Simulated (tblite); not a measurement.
# IPEA1-xTB run of C2H4FI (SMILES FCCI)

Aim: the energy change on altering one bond length of C2H4FI at IPEA1-xTB, from 2 runs. 

The results are computed with tblite 0.8.0.

19 further runs of the same task are left out: 19 set aside as unsound or not needed.

### 1 The system as given

C2H4FI has 8 atoms, charge 0, and is taken as a singlet. SMILES: `FCCI`. Geometry: relaxed at PBE0-D4/def2-TZVP. This is one conformer, not always the lowest.

Bond lengths: F1–C2 1.384 Å, C2–C3 1.505 Å, C3–I4 2.134 Å, C2–H5 1.093 Å, C2–H6 1.093 Å, C3–H7 1.088 Å, C3–H8 1.088 Å. Some angles: F1–C2–C3 108.4°, C2–C3–I4 109.3°, F1–C2–H5 108.2°, F1–C2–H6 108.2°, C3–C2–H5 111.4°, C3–C2–H6 111.4°, C2–C3–H7 111.9°, C2–C3–H8 111.9°, I4–C3–H7 106.6°, I4–C3–H8 106.6°.

### 2 Energy and forces at IPEA1-xTB

Input file geom.xyz:

```xyz
8

F     -0.750000     1.210600    -1.196800
C      0.011300     0.128600    -0.788800
C     -0.094700     0.010100     0.707900
I      1.070000    -1.651600     1.369600
H     -0.372400    -0.765200    -1.286900
H      1.043900     0.301000    -1.102200
H      0.300800     0.888300     1.213000
H     -1.116700    -0.178800     1.028200
```

Input file job.py:

```python
import json
import numpy as np
from tblite.interface import Calculator
from tblite.interface import symbols_to_numbers

symbols = list(map(str, np.loadtxt("geom.xyz", skiprows=2, usecols=0, dtype=str, ndmin=1)))
numbers = np.array(symbols_to_numbers(symbols))
positions = np.loadtxt("geom.xyz", skiprows=2, usecols=(1, 2, 3), ndmin=2) / 0.5291772

calc = Calculator("IPEA1-xTB", numbers, positions, charge=0, uhf=0)
calc.set("verbosity", 0)
calc.set("accuracy", 0.1)
calc.add("spin-polarization", 1.0)
result = calc.singlepoint()

print(f"E(total): {result.get('energy') * 627.5095:.8f} kcal/mol")
eps = np.atleast_2d(result.get("orbital-energies")) * 27.211386
occ = np.atleast_2d(result.get("orbital-occupations"))
filled = occ.sum(axis=0) if eps.shape[0] == 1 else occ[0]
homo = np.nonzero(filled > 0.5)[0].max()
print("  MO   occupation   energy/eV")
for i in range(max(0, homo - 4), min(eps.shape[1], homo + 5)):
    print(f"{i + 1:4d} {filled[i]:10.4f} {eps[0, i]:12.4f}")
mu = result.get("dipole") * 2.541746
print(f"dipole: {np.linalg.norm(mu):.4f} D, components " + " ".join(f"{c:.4f}" for c in mu))
q = result.get("charges")
g = result.get("gradient")
print("atom     charge      dE/dx        dE/dy        dE/dz   (Eh/bohr)")
for i, s in enumerate(symbols):
    print(f"{s:<2}{i + 1:<3} {q[i]:9.4f} {g[i, 0]:12.7f} {g[i, 1]:12.7f} {g[i, 2]:12.7f}")
print(f"gradient norm {np.linalg.norm(g):.6f} Eh/bohr")
out = {k: np.asarray(result.get(k)).tolist() for k in ("energy", "gradient", "charges", "dipole", "orbital-energies", "orbital-occupations")}
out.update(symbols=symbols, positions=(positions * 0.529177210903).tolist())
json.dump(out, open("results.json", "w"))
```

Launch:

```sh
$ python job.py
```

The program printed:

```text
E(total): -10324.55137818 kcal/mol
  MO   occupation   energy/eV
   9     1.0000     -13.7273
  10     1.0000     -13.3638
  11     1.0000     -13.3549
  12     1.0000     -11.3545
  13     1.0000     -11.3051
  14     0.0000      -6.3774
  15     0.0000      -5.5348
  16     0.0000      -2.0271
  17     0.0000      -2.0021
dipole: 1.5394 D, components 0.7767 -1.1479 0.6700
atom     charge      dE/dx        dE/dy        dE/dz   (Eh/bohr)
F 1     -0.2269   -0.0021107    0.0024587    0.0020129
C 2      0.0799   -0.0021735    0.0036351   -0.0042732
C 3     -0.0191    0.0035923   -0.0038986   -0.0051813
I 4     -0.0190   -0.0045444    0.0058151    0.0012867
H 5      0.0505    0.0012225   -0.0025485    0.0007896
H 6      0.0505    0.0019692   -0.0019821    0.0008836
H 7      0.0421    0.0029928   -0.0002553    0.0024960
H 8      0.0421   -0.0009482   -0.0032244    0.0019856
gradient norm 0.014475 Eh/bohr
```

Run time: 0.31 s. Hardware: 1 thread of Intel Xeon at 2.70GHz, shared host.

### 3 The distorted shape at the same level

Input file job.py:

```python
# IPEA1-xTB energy and gradient
import json
import numpy as np
from tblite.interface import Calculator
from tblite.interface import symbols_to_numbers

geometry = """
F      0.067614     1.361723    -1.453044
C      0.828914     0.279723    -1.045044
C      0.722914     0.161223     0.451656
I      1.887614    -1.500477     1.113356
H      0.445214    -0.614077    -1.543144
H      1.861514     0.452123    -1.358444
H      1.118414     1.039423     0.956756
H     -1.116700    -0.178800     1.028200
"""
lines = [l.split() for l in geometry.strip().splitlines()]
symbols = [l[0] for l in lines]
numbers = np.array(symbols_to_numbers(symbols))
positions = np.array([l[1:4] for l in lines], float) / 0.5291772

xtb = Calculator("IPEA1-xTB", numbers, positions, charge=0, uhf=0)
xtb.set("accuracy", 0.1)
xtb.add("spin-polarization", 1.0)
res = xtb.singlepoint()

print(f"Total energy: {res.get('energy') * 27.211386:.8f} eV")
eps = np.atleast_2d(res.get("orbital-energies")) * 27.211386
occ = np.atleast_2d(res.get("orbital-occupations"))
filled = occ.sum(axis=0) if eps.shape[0] == 1 else occ[0]
homo = np.nonzero(filled > 0.5)[0].max()
print("  MO   occupation   energy/eV")
for i in range(max(0, homo - 4), min(eps.shape[1], homo + 5)):
    print(f"{i + 1:4d} {filled[i]:10.4f} {eps[0, i]:12.4f}")
mu = res.get("dipole") * 2.541746
print(f"|mu|: {np.linalg.norm(mu):.4f} D, components " + " ".join(f"{c:.4f}" for c in mu))
q = res.get("charges")
g = res.get("gradient")
print("atom     charge      dE/dx        dE/dy        dE/dz   (Eh/bohr)")
for i, s in enumerate(symbols):
    print(f"{s:<2}{i + 1:<3} {q[i]:9.4f} {g[i, 0]:12.7f} {g[i, 1]:12.7f} {g[i, 2]:12.7f}")
print(f"gradient norm {np.linalg.norm(g):.6f} Eh/bohr")
out = {k: np.asarray(res.get(k)).tolist() for k in ("energy", "gradient", "charges", "dipole", "orbital-energies", "orbital-occupations")}
out.update(symbols=symbols, positions=(positions * 0.529177210903).tolist())
json.dump(out, open("results.json", "w"))
```

Launch:

```sh
$ python job.py
```

The program printed:

```text
------------------------------------------------------------
  cycle        total energy    energy error   density error
------------------------------------------------------------
      1     -16.23599870091  -1.6344098E+01   2.6110670E-01
      2     -16.26699011961  -3.0991419E-02   1.8405278E-01
      3     -16.19193721282   7.5052907E-02   9.7827353E-02
      4     -16.26493495340  -7.2997741E-02   4.9130857E-02
      5     -16.28450195812  -1.9567005E-02   6.3576885E-03
      6     -16.28478845715  -2.8649903E-04   6.7804975E-04
      7     -16.28479066333  -2.2061763E-06   2.4587124E-04
      8     -16.28479105823  -3.9489910E-07   7.4673357E-05
      9     -16.28479108271  -2.4483768E-08   2.0112745E-05
     10     -16.28479108472  -2.0100259E-09   1.5677531E-06
------------------------------------------------------------

 total:                                   0.014 sec
Total energy: -443.13173614 eV
  MO   occupation   energy/eV
   9     1.0000     -13.6295
  10     1.0000     -13.5360
  11     1.0000     -12.6354
  12     1.0000     -11.6391
  13     1.0000     -11.3653
  14     0.0000      -8.1321
  15     0.0000      -6.2986
  16     0.0000      -5.4054
  17     0.0000      -2.3030
|mu|: 2.5027 D, components 2.1227 -1.2921 0.2970
atom     charge      dE/dx        dE/dy        dE/dz   (Eh/bohr)
F 1     -0.2245   -0.0047863    0.0033067    0.0032833
C 2      0.0807    0.0219111    0.0062611   -0.0176508
C 3      0.0062    0.0389654    0.0171621   -0.0153187
I 4      0.0069    0.0087211   -0.0056812    0.0038550
H 5      0.0405    0.0002890   -0.0033502    0.0013125
H 6      0.0676   -0.0003632   -0.0023220   -0.0025139
H 7      0.0372    0.0195068    0.0041840   -0.0018140
H 8     -0.0144   -0.0842438   -0.0195603    0.0288467
gradient norm 0.108555 Eh/bohr
```

It took 0.27 s on 1 thread of Intel Xeon at 2.70GHz, shared host.

### 4 Outcome

At IPEA1-xTB:

| quantity | value |
| --- | --- |
| first shape: total energy | -16.45322 Eh |
| first shape: dipole moment | 1.54 D |
| first shape: HOMO energy | -11.31 eV |
| first shape: LUMO energy | -6.38 eV |
| first shape: HOMO–LUMO gap | 4.93 eV |
| first shape: largest force on an atom | 0.385 eV/Å |
| distorted shape: total energy | -16.28479 Eh |
| distorted shape: dipole moment | 2.50 D |
| distorted shape: HOMO energy | -11.37 eV |
| distorted shape: LUMO energy | -8.13 eV |
| distorted shape: HOMO–LUMO gap | 3.23 eV |
| distorted shape: largest force on an atom | 4.688 eV/Å |
| energy change with the C3–H8 bond stretched from 1.088 to 1.958 Å | 4.583 eV |

In words: With the C3–H8 bond stretched from 1.088 to 1.958 Å the energy rises by 4.58 eV (106 kcal/mol). The first shape isn't relaxed at this level, so the change isn't measured from a minimum. The largest force (first shape) is 0.39 eV/Å: the shape isn't a stationary point for this species at this level.
